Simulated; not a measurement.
# Fe2I: a trial structure relaxed

Aim: relax Fe2I from this start, AlB2 type (P6/mmm, No. 191), and see where it ends.

Program: an electronic-structure code. Level of theory: DFT PBE, scalar-relativistic, plane waves, PAW. These are calculated values, not measurements.

1 further run of the same task is left out (it didn't finish).

### 1 The system as given

Symmetry: P6/mmm, No. 191, hexagonal system. The conventional cell has a = 4.009 Å, b = 4.009 Å, c = 4.329 Å, α = 90.00°, β = 90.00°, γ = 120.00°. Around Fe (site symmetry -6m2) lie 3 Fe at 2.31 Å and 6 I at 3.17 Å. I (site symmetry 6/mmm) is surrounded by 12 Fe at 3.17 Å.

Coordinates:

```
CELL_PARAMETERS angstrom
4.00935 0.00000 0.00000
-2.00468 3.47220 0.00000
0.00000 0.00000 4.32903
ATOMIC_POSITIONS crystal
Fe 0.33333 0.66667 0.50000
Fe 0.66667 0.33333 0.50000
I 0.00000 0.00000 0.00000
```

### 2 Probe: one point at the start

File input.yaml:

```yaml
crystal:
  lattice:
    - [4.0093506726, 0.0, 0.0]
    - [-2.0046753363, 3.4721995352, 0.0]
    - [0.0, 0.0, 4.3290331183]
  atoms:
    - { symbol: Fe, position: [0.3333333333, 0.6666666667, 0.5], spin: 4.0 }
    - { symbol: Fe, position: [0.6666666667, 0.3333333333, 0.5], spin: 4.0 }
    - { symbol: I, position: [0.0, 0.0, 0.0] }
basis:
  ecutwfc: 420
kpoints:
  mp_grid: { grid: [6, 6, 4] }
hamiltonian:
  xc: pbe
scf:
  occupations: { method: gaussian, width: 0.1 }
  lower_state_search: "off"
output:
  forces: true
  stress: true
  eigenvalues: true
  populations: true
magnetization:
  spin_polarized: true
```

The run is started by

```bash
dft run input.yaml --threads 1 --pin off --max-ram 2560MiB --backend cpu --events-out ev --progress --plain --runs-dir out
```

Output, cut to the lines that bear on the results:

```text
Warning: RAYON_NUM_THREADS=1 ignored (pool sized by the plan → 1); use --threads N
[...]
Pseudopotentials: kind: paw
Pseudopotential: Fe, paw, valence charge 16, recommended cutoff 420 eV (normal), Fe.paw
Pseudopotential: I, paw, valence charge 17, recommended cutoff 420 eV (normal), I.paw
Functional definition: PBE
[...]
Crystal: 3 atoms, lattice volume = 60.266 Å³
Basis set: ecut = 420 eV, 1179 PW (Γ), exchange–correlation on 54×54×60 points (8 copies of the dense FFT grid, shifted against one another)
Bands: 35, of which v1, the nominal top of the filled ones, is band 25 counted from 1 (24 counted from 0)
Symmetry: 24 space group operations
Space group: P6/mmm (ITA 191), of the structure as read, at distance tolerance 3.9e-5 Å
Magnetic group: BNS 191.233 (UNI 1463), of the structure as read, at distance tolerance 3.9e-5 Å
k-points: 21 of 144
[...]
Starting moments: Σ|m| = 8 μB on 2 of 3 sites
[...]
SCF iter   1: F=—  HF=-16481.981099 eV  |F-HF|=—  |Δ(HF+E_count)|=         —  Δρ=3.09e-1 (↑6.15e-2 ↓3.09e-1)  dr2=1.01e2  dr2_m=1.14e1  M=3.168 μB ∫|m|=3.344 μB  β_m=0.30  ethr=3.10e-3  ⟨swp⟩=7.1  Hψ=5988  notcnv=0
[...]
spin=Collinear: Kerker preconditioning applied to the charge; magnetization (m = ρ↑ − ρ↓) channel mixes plain (no charge-response kernel on spin).
[...]
spin-set hold released at iteration 2 (the charge has settled, or the pull on large starting moments outlasts its swing): the magnetisation degrees of freedom join the quasi-Newton model from the next iteration; the mixer history was flushed
[...]
SCF iter  13: F=-16470.990728 eV  HF=-16470.990728 eV  |F-HF|=2.93e-9  |Δ(HF+E_count)|=   1.03e-8  Δρ=2.34e-6 (↑1.47e-6 ↓2.34e-6)  dr2=9.45e-9  dr2_m=2.22e-10  M=5.306 μB ∫|m|=5.363 μB  ethr=1.37e-10  ⟨swp⟩=2.2  Hψ=4312  notcnv=0
[...]
SCF converged after 13 iterations
an eigenvalue changed by more than its tolerance at an iteration that met the thresholds in force, so the SCF went on 1 time: the last check found none over its tolerance
Magnetization: 5.3057 μB (27.1528 up, 21.8472 down)
Absolute magnetization: 5.3634 μB (∫|ρ↑−ρ↓|, with the PAW one-centre terms)
Spin contamination: 0.0940 ħ² per cell (⟨S²⟩ above its minimum at these occupations)
Per-site moments (μB) at R_I (Å): [(2.451619192918426, 0.954854872173376), (2.4516191929184257, 0.954854872173376), (0.10070927130383753, 1.3072690265205273)]
Free energy (F): -16470.990728 eV
[...]
E sigma→0 (E₀):  -16470.985782 eV
Entropy (-TS):   -0.009892 eV (-3.297 meV/atom)
Fermi energy:    12.578442 eV
[...]
--- Forces (eV/Å), atoms counted from 1 ---
  atom   1  Fe     0.00000000     0.00000000     0.00000000
  atom   2  Fe    -0.00000000    -0.00000000     0.00000000
  atom   3  I      0.00000000     0.00000000     0.00000000
[...]
--- Stress (GPa, compression-positive) ---
       -0.190530       0.000000       0.000000
        0.000000      -0.190530       0.000000
        0.000000       0.000000      -4.654663
  P = ⅓ Tr σ = -1.6786 GPa (-16.786 kbar)
--- Band table (eV; the first three rows and the last of 42) ---
[...]
--- Löwdin populations: 3 sites ---
  site symbol       q [e]    m [muB]
     0     Fe     15.7451     2.6110
     1     Fe     15.7451     2.6110
     2      I     17.1180     0.1307
  spilling = 0.007998 (of n_electrons = 49.000000)
```

Wall time 6.5 s (1 thread of Intel Xeon Platinum 8488C (Sapphire Rapids), shared host); peak memory 0.41 GiB.

By site:

```
atom  moment in the atom's sphere (μB)  Löwdin electrons
 Fe1                              2.45             15.75
 Fe2                              2.45             15.75
  I3                              0.10             17.12
```

The Löwdin counts miss 0.39 of the 49 electrons, which the atomic orbitals do not span, so they are no charges.

Read-out: pressure -1.7 GPa, largest force 0.00 eV/Å, gap on this mesh none (metal). By this gap the next run takes a mesh of 12×12×12.

### 3 The relaxation

File input.yaml:

```yaml
crystal:
  lattice:
    - [4.0093506726, 0.0, 0.0]
    - [-2.0046753363, 3.4721995352, 0.0]
    - [0.0, 0.0, 4.3290331183]
  atoms:
    - { symbol: Fe, position: [0.3333333333, 0.6666666667, 0.5], spin: 2.7 }
    - { symbol: Fe, position: [0.6666666667, 0.3333333333, 0.5], spin: 2.7 }
    - { symbol: I, position: [0.0, 0.0, 0.0], spin: 0.11 }
basis:
  ecutwfc: 420
kpoints:
  mp_grid: { grid: [12, 12, 12] }
hamiltonian:
  xc: pbe
scf:
  occupations: { method: gaussian, width: 0.1 }
output:
  forces: true
  stress: true
  eigenvalues: true
  populations: true
magnetization:
  spin_polarized: true
relax:
  adjacent_minimum: "off"
  f_tol: 0.01
  max_steps: 80
  cell: { stress_tol: 0.05 }
```

The run is started by

```bash
dft run input.yaml --threads 1 --pin off --max-ram 2560MiB --backend cpu --events-out ev --progress --plain --runs-dir out
```

Output:

```text
Warning: RAYON_NUM_THREADS=1 ignored (pool sized by the plan → 1); use --threads N
Engine: dft, x86_64-unknown-linux-gnu
[... 4 set-up lines as earlier in the session ...]
  parameter kappa = 0.804
  parameter beta = 0.06672455060314922
  exchange = pbe_x(kappa = kappa, mu = beta*pi^2/3)
  correlation = pbe_c(beta = beta)
Crystal: 3 atoms, lattice volume = 60.266 Å³
Basis set: ecut = 420 eV, 1179 PW (Γ), exchange–correlation on 54×54×60 points (8 copies of the dense FFT grid, shifted against one another)
Bands: 33, of which v1, the nominal top of the filled ones, is band 25 counted from 1 (24 counted from 0)
[... 2 set-up lines as earlier in the session ...]
Magnetic group: BNS 191.233 (UNI 1463), of the structure as read, at distance tolerance 3.9e-5 Å
k-points: 133 of 1728
Non-local potential: Fe, projectors of the file, l = 0: 3, l = 1: 2, l = 2: 3, l = 3: 1
Non-local potential: I, projectors of the file, l = 0: 2, l = 1: 2, l = 2: 2, l = 3: 2
PAW form: soft (Blöchl's): semilocal exchange-correlation on the pseudo side does not see the compensation charge
PAW one-centre angular grid: Fe, 590 points (default); XC on 64 Gauss nodes
PAW one-centre angular grid: I, 590 points (default); XC on 64 Gauss nodes
Initial density: superposition of atomic densities (chi_scale 0.1, normalization cell, long waves kept (reshape's long-wave potential 0.00 eV rms))
Starting moments: Σ|m| = 5.51 μB on 3 of 3 sites
Initial wavefunctions: pseudopotential atomic-orbital guess
Functional: x = pbe(κ = 0.804, μ = 0.2195149727645171), c = pbe(β = 0.06672455060314922)
SCF iter   1: F=—  HF=-16469.895149 eV  |F-HF|=—  |Δ(HF+E_count)|=         —  Δρ=8.99e-2 (↑8.99e-2 ↓6.22e-2)  dr2=1.94e1  dr2_m=3.36e-1  M=5.402 μB ∫|m|=5.414 μB  β_m=0.30  ethr=3.10e-3  ⟨swp⟩=6.2  Hψ=33496  notcnv=0
Mixer restart at iter 1: flushing history
preconditioner: auto → Kerker (q_TF=auto, 2.636 Å⁻¹)  [metal: Δε(μ)=0.002 eV  Ē_g=7.125 eV  σ=0.100 eV  W_gap=0.01  n_scr=20 (ndim 8)  ℏωp=22.9 eV  f_vac=0.000  D(μ)=3.39/eV (n_scr^D=28)]
spin=Collinear: Kerker preconditioning applied to the charge; magnetization (m = ρ↑ − ρ↓) channel mixes plain (no charge-response kernel on spin).
SCF iter   2: F=—  HF=-16471.473785 eV  |F-HF|=—  |Δ(HF+E_count)|=    1.58e0  Δρ=3.97e-2 (↑3.97e-2 ↓3.83e-2)  dr2=8.44e0  dr2_m=1.20e-1  M=5.366 μB ∫|m|=5.385 μB  β_m=0.44  ethr=3.10e-3  ⟨swp⟩=3.0  Hψ=20551  notcnv=0  defer=574
SCF iter   3: F=—  HF=-16471.654610 eV  |F-HF|=—  |Δ(HF+E_count)|=   1.81e-1  Δρ=2.25e-2 (↑1.83e-2 ↓2.25e-2)  dr2=3.23e0  dr2_m=1.43e-2  M=5.298 μB ∫|m|=5.342 μB  β_m=0.60  ethr=3.10e-3  ⟨swp⟩=3.0  Hψ=15134  notcnv=0  defer=560
SCF iter   4: F=—  HF=-16470.242697 eV  |F-HF|=—  |Δ(HF+E_count)|=    1.41e0  Δρ=2.25e-2 (↑2.25e-2 ↓1.35e-2)  dr2=4.71e-1  dr2_m=1.72e-2  M=5.187 μB ∫|m|=5.272 μB  β_m=0.80  ethr=3.10e-3  ⟨swp⟩=3.8  Hψ=17291  notcnv=0  defer=426
SCF iter   5: F=—  HF=-16470.941757 eV  |F-HF|=—  |Δ(HF+E_count)|=   6.99e-1  Δρ=4.01e-3 (↑2.54e-3 ↓4.01e-3)  dr2=2.83e-2  dr2_m=1.28e-3  M=5.247 μB ∫|m|=5.310 μB  β_m=0.89  ethr=9.61e-4  ⟨swp⟩=3.0  Hψ=15802  notcnv=0  defer=425
SCF iter   6: F=—  HF=-16470.970801 eV  |F-HF|=—  |Δ(HF+E_count)|=         —  Δρ=2.36e-3 (↑2.36e-3 ↓2.21e-3)  dr2=7.75e-3  dr2_m=1.94e-3  M=5.294 μB ∫|m|=5.357 μB  β_m=0.89  ethr=5.77e-5  ⟨swp⟩=2.1  Hψ=15826  notcnv=0  defer=422
Mixer restart at iter 6: flushing history
SCF iter   7: F=—  HF=-16470.970584 eV  |F-HF|=—  |Δ(HF+E_count)|=   2.17e-4  Δρ=1.04e-3 (↑7.65e-4 ↓1.04e-3)  dr2=3.47e-3  dr2_m=6.68e-5  M=5.297 μB ∫|m|=5.360 μB  β_m=0.94  ethr=1.58e-5  ⟨swp⟩=1.0  Hψ=8778  notcnv=0  defer=422
SCF iter   8: F=—  HF=-16470.970326 eV  |F-HF|=—  |Δ(HF+E_count)|=   2.58e-4  Δρ=1.24e-3 (↑1.24e-3 ↓6.44e-4)  dr2=1.52e-3  dr2_m=5.98e-5  M=5.300 μB ∫|m|=5.365 μB  β_m=0.79  ethr=7.08e-6  ⟨swp⟩=2.0  Hψ=12336  notcnv=0  defer=422
SCF iter   9: F=—  HF=-16470.970123 eV  |F-HF|=—  |Δ(HF+E_count)|=   2.03e-4  Δρ=6.82e-4 (↑6.82e-4 ↓1.96e-4)  dr2=2.22e-4  dr2_m=7.06e-5  M=5.295 μB ∫|m|=5.359 μB  β_m=0.77  ethr=3.10e-6  ⟨swp⟩=2.0  Hψ=15577  notcnv=0  defer=422
SCF iter  10: F=—  HF=-16470.970171 eV  |F-HF|=—  |Δ(HF+E_count)|=   4.86e-5  Δρ=1.66e-4 (↑1.12e-4 ↓1.66e-4)  dr2=7.40e-5  dr2_m=5.32e-6  M=5.295 μB ∫|m|=5.359 μB  β_m=0.89  ethr=4.54e-7  ⟨swp⟩=2.5  Hψ=13060  notcnv=0  defer=421
SCF iter  11: F=—  HF=-16470.970175 eV  |F-HF|=—  |Δ(HF+E_count)|=   3.65e-6  Δρ=6.83e-5 (↑5.31e-5 ↓6.83e-5)  dr2=2.63e-5  dr2_m=1.06e-7  M=5.294 μB ∫|m|=5.358 μB  β_m=0.94  ethr=1.51e-7  ⟨swp⟩=2.0  Hψ=11149  notcnv=0  defer=421
SCF iter  12: F=—  HF=-16470.970172 eV  |F-HF|=—  |Δ(HF+E_count)|=   3.07e-6  Δρ=9.00e-5 (↑9.00e-5 ↓6.61e-5)  dr2=1.21e-5  dr2_m=1.27e-7  M=5.293 μB ∫|m|=5.358 μB  β_m=0.97  ethr=5.37e-8  ⟨swp⟩=2.0  Hψ=11672  notcnv=0  defer=421
SCF iter  13: F=—  HF=-16470.970172 eV  |F-HF|=—  |Δ(HF+E_count)|=   6.18e-8  Δρ=2.03e-5 (↑2.03e-5 ↓1.26e-5)  dr2=5.53e-7  dr2_m=1.24e-8  M=5.294 μB ∫|m|=5.358 μB  β_m=0.93  ethr=2.46e-8  ⟨swp⟩=2.0  Hψ=10684  notcnv=0  defer=421
SCF iter  14: F=—  HF=-16470.970172 eV  |F-HF|=—  |Δ(HF+E_count)|=   7.27e-9  Δρ=6.21e-6 (↑5.30e-6 ↓6.21e-6)  dr2=9.61e-8  dr2_m=6.43e-10  M=5.294 μB ∫|m|=5.358 μB  β_m=0.96  ethr=1.13e-9  ⟨swp⟩=2.2  Hψ=11734  notcnv=0  defer=421
SCF iter  15: F=-16470.970172 eV  HF=-16470.970172 eV  |F-HF|=1.11e-8  |Δ(HF+E_count)|=   1.91e-9  Δρ=2.68e-6 (↑2.68e-6 ↓1.87e-6)  dr2=1.31e-8  dr2_m=1.20e-10  M=5.294 μB ∫|m|=5.358 μB  ethr=1.96e-10  ⟨swp⟩=10.0  Hψ=42973  notcnv=0
SCF 1 converged in 15 iterations: F = -16470.970172 eV  dr2 = 1.31e-8
relax step   1: F+E_penalty+E_count = -16470.97017184 eV  Δ(F+E_penalty+E_count) = +0.000e0 eV  max|allowed force component| = 8.943e-17 eV/Å  Δτ_max = 0.0000 Å  P = -1.760 GPa  Ω = 60.266 Å³  (15 SCF iters, dr2 threshold 1.00e-7 eV, accepted)
[... from here on, the SCF cycles and remarks between the steps are left out ...]
relax step   2: F+E_penalty+E_count = -16471.04914161 eV  Δ(F+E_penalty+E_count) = -7.897e-2 eV  max|allowed force component| = 5.243e-17 eV/Å  Δτ_max = 0.0000 Å  P = -0.618 GPa  Ω = 57.598 Å³  energy of the carried Pulay correction = +8.084e-4 eV  (10 SCF iters, dr2 threshold 3.00e-7 eV, accepted)
relax step   3: F+E_penalty+E_count = -16471.09104783 eV  Δ(F+E_penalty+E_count) = -4.191e-2 eV  max|allowed force component| = 8.018e-17 eV/Å  Δτ_max = 0.0000 Å  P = +0.435 GPa  Ω = 55.507 Å³  energy of the carried Pulay correction = +1.474e-3 eV  (10 SCF iters, dr2 threshold 3.00e-7 eV, accepted)
relax step   4: F+E_penalty+E_count = -16471.09560517 eV  Δ(F+E_penalty+E_count) = -4.557e-3 eV  max|allowed force component| = 3.701e-17 eV/Å  Δτ_max = 0.0000 Å  P = -0.869 GPa  Ω = 55.702 Å³  energy of the carried Pulay correction = +1.440e-3 eV  (9 SCF iters, dr2 threshold 3.00e-7 eV, accepted)
relax step   5: F+E_penalty+E_count = -16471.09890230 eV  Δ(F+E_penalty+E_count) = -3.297e-3 eV  max|allowed force component| = 1.850e-17 eV/Å  Δτ_max = 0.0000 Å  P = +0.175 GPa  Ω = 55.092 Å³  energy of the carried Pulay correction = +1.622e-3 eV  (8 SCF iters, dr2 threshold 3.00e-7 eV, accepted)
relax step   6: F+E_penalty+E_count = -16471.09894374 eV  Δ(F+E_penalty+E_count) = -4.144e-5 eV  max|allowed force component| = 5.551e-17 eV/Å  Δτ_max = 0.0000 Å  P = -0.002 GPa  Ω = 55.263 Å³  energy of the carried Pulay correction = +1.568e-3 eV  (7 SCF iters, dr2 threshold 8.37e-8 eV, accepted)
relax step   7: F+E_penalty+E_count = -16471.09716380 eV  Δ(F+E_penalty+E_count) = +1.780e-3 eV  max|allowed force component| = 5.551e-17 eV/Å  Δτ_max = 0.0000 Å  P = +0.009 GPa  Ω = 55.263 Å³  stress off target by 1.65e-2 GPa  SCF on the basis re-selected at this cell (its energy is not comparable with the rows above)  (10 SCF iters)
basis re-selected at this cell: Δ(F+E_penalty+E_count) = +1.780e-3 eV, ΔP = +0.011 GPa vs the last step (what re-selecting the basis moved, of the pressure what is left beyond the Pulay correction that the steps carried, after the strain that the cell walked since its last selection, with what the two solves' SCF thresholds leave and, on support functions, any second-order correction that the steps lacked; it is no measure of the basis error at this ecutwfc). The dense FFT grid was sized anew with the basis: this SCF ran on 30×30×27 points, the steps before it on 27×27×30, so part of this shift can come from that change (see relax.cell in the input reference). This SCF's stress stands 1.65e-2 GPa from its target on what of the cell is left free (relax.cell.stress_tol is 5.00e-2 GPa) and its largest allowed force component is 5.55e-17 eV/Å (relax.f_tol is 1.00e-2 eV/Å): within both
SCF converged after 10 iterations
Magnetization: 5.2881 μB (27.1441 up, 21.8559 down)
Absolute magnetization: 5.4192 μB (∫|ρ↑−ρ↓|, with the PAW one-centre terms)
Spin contamination: 0.1094 ħ² per cell (⟨S²⟩ above its minimum at these occupations)
Per-site moments (μB) at R_I (Å): [(2.5068290326760025, 0.9758076509694358), (2.506829032676001, 0.9758076509694358), (0.09158276637218843, 1.2517207154646595)]
Free energy (F): -16471.097164 eV
Harris-Foulkes:  -16471.097164 eV  (|F-HF|=1.09e-11)
Internal energy: -16471.087362 eV  (E = F + TS)
E sigma→0 (E₀):  -16471.092263 eV
Entropy (-TS):   -0.009802 eV (-3.267 meV/atom)
Fermi energy:    14.308276 eV
--- Per-component energies (eV) ---
  E_band       = -838.876932
  E_kinetic    = 891.198335
  E_local      = -6666.770877  (includes V_loc(G=0)·N_el)
  E_nonlocal   = 359.593331
  E_hartree    = 3017.056919
  E_xc         = -360.726452
  E_vxc        = -428.056801  (∫ρ·V_xc dr)
  E_paw        = -7557.620342  (= ΣΔE_a)
  E_vpaw       = -1028.956598  (= ΣTr[D̂ρ^β])
  E_aug_tail   = 0.001617  (compensation charges beyond the density's cutoff)
  E_ewald      = -6153.819891
  E_smearing   = -0.009802  (= −TS)
  E_closure    = -0.000000  (closes the sum)
  Σ components = -16471.097164   (vs F -16471.097164, Δ=0.00e0)
--- Forces (eV/Å), atoms counted from 1 ---
  atom   1  Fe     0.00000000     0.00000000     0.00000000
  atom   2  Fe     0.00000000    -0.00000000     0.00000000
  atom   3  I     -0.00000000     0.00000000     0.00000000
  max |Σ_I F_I| component: 2.50e-30 eV/Å
--- Stress (GPa, compression-positive) ---
        0.016493       0.000000       0.000000
        0.000000       0.016493       0.000000
        0.000000       0.000000      -0.005366
  P = ⅓ Tr σ = 0.0092 GPa (0.092 kbar)
--- Band table (eV; the first three rows and the last of 266) ---
  k-point 0 ↑: bands = ["-73.8539", "-73.7723", "-40.1946", "-40.1307", "-39.9099", "-39.9099", "-39.6362", "-39.6362", "-32.7659", "-32.7513", "-32.7513", "-32.7395", "-32.7395", "-1.1736", "9.6888", "9.6888", "10.3321", "10.3906", "11.4788", "11.4788", "11.8965", "11.8965", "12.2434", "12.2944", "12.6742", "12.6742", "13.5308", "13.5308", "17.8442", "17.8442", "18.5921", "21.1658", "22.1078"]
[... 3 lines left out ...]
--- Relaxed structure (6 steps of the walk, 6 accepted, 1 SCFs on fresh bases) ---
  F+E_penalty+E_count = -16471.09716380 eV   max|allowed force component| = 5.551e-17 eV/Å   (the final SCF, on the basis selected at the relaxed cell)
  cell:  # Å, volume = 55.2632 Å³
    - [4.097329527014547, 5.334087082272722e-34, 0.0]
    - [-2.0486647635072734, 3.548391458070676, 0.0]
    - [0.0, 0.0, 3.8010518761302796]
  atoms:
    - { symbol: Fe, position: [0.3333333333333333, 0.6666666666666666, 0.5] }
    - { symbol: Fe, position: [0.6666666666666666, 0.3333333333333333, 0.5] }
    - { symbol: I, position: [1.3066133725693175e-34, -1.5407540225952413e-36, 0.0] }
--- Löwdin populations: 3 sites ---
  site symbol       q [e]    m [muB]
     0     Fe     15.7660     2.6188
     1     Fe     15.7660     2.6188
     2      I     17.0059     0.1393
  spilling = 0.009430 (of n_electrons = 49.000000)
```

Wall time 3.8 min (1 thread of Intel Xeon Platinum 8488C (Sapphire Rapids), shared host); peak memory 0.69 GiB.

The steps of the relaxation:

```
step  energy from step 1 (eV/cell)  largest force component (eV/Å)  pressure (GPa)  volume (Å³)
   1                        0.0000                          0.0000           -1.76        60.27
   2                       -0.0790                          0.0000           -0.62        57.60
   3                       -0.1209                          0.0000            0.43        55.51
   4                       -0.1254                          0.0000           -0.87        55.70
   5                       -0.1287                          0.0000            0.17        55.09
   6                       -0.1288                          0.0000            0.00        55.26
   7                       -0.1270                          0.0000            0.01        55.26
```

Step 1 is the start. Step 7 repeats the geometry before it on a plane-wave basis chosen anew for that cell, so its energy need not be comparable with the rows above.

|  | before | after | change |
| --- | --- | --- | --- |
| a (Å) | 4.009 | 4.097 | +2.2 % |
| b (Å) | 4.009 | 4.097 | +2.2 % |
| c (Å) | 4.329 | 3.801 | -12.2 % |
| volume (Å³/atom) | 20.09 | 18.42 | -8.3 % |
| shortest distance (Å) | 2.315 | 2.366 | +2.2 % |
| space group (0.01 Å) | P6/mmm | P6/mmm | same |

Forces and stress were held to the start's 24 operations: a distortion of lower symmetry was not tested.

Per atom:

```
atom  moment in the atom's sphere (μB)  Löwdin electrons
 Fe1                              2.51             15.77
 Fe2                              2.51             15.77
  I3                              0.09             17.01
```

The Löwdin counts miss 0.46 of the 49 electrons, which the atomic orbitals do not span, so they are no charges.

[end of part 1 of 2]
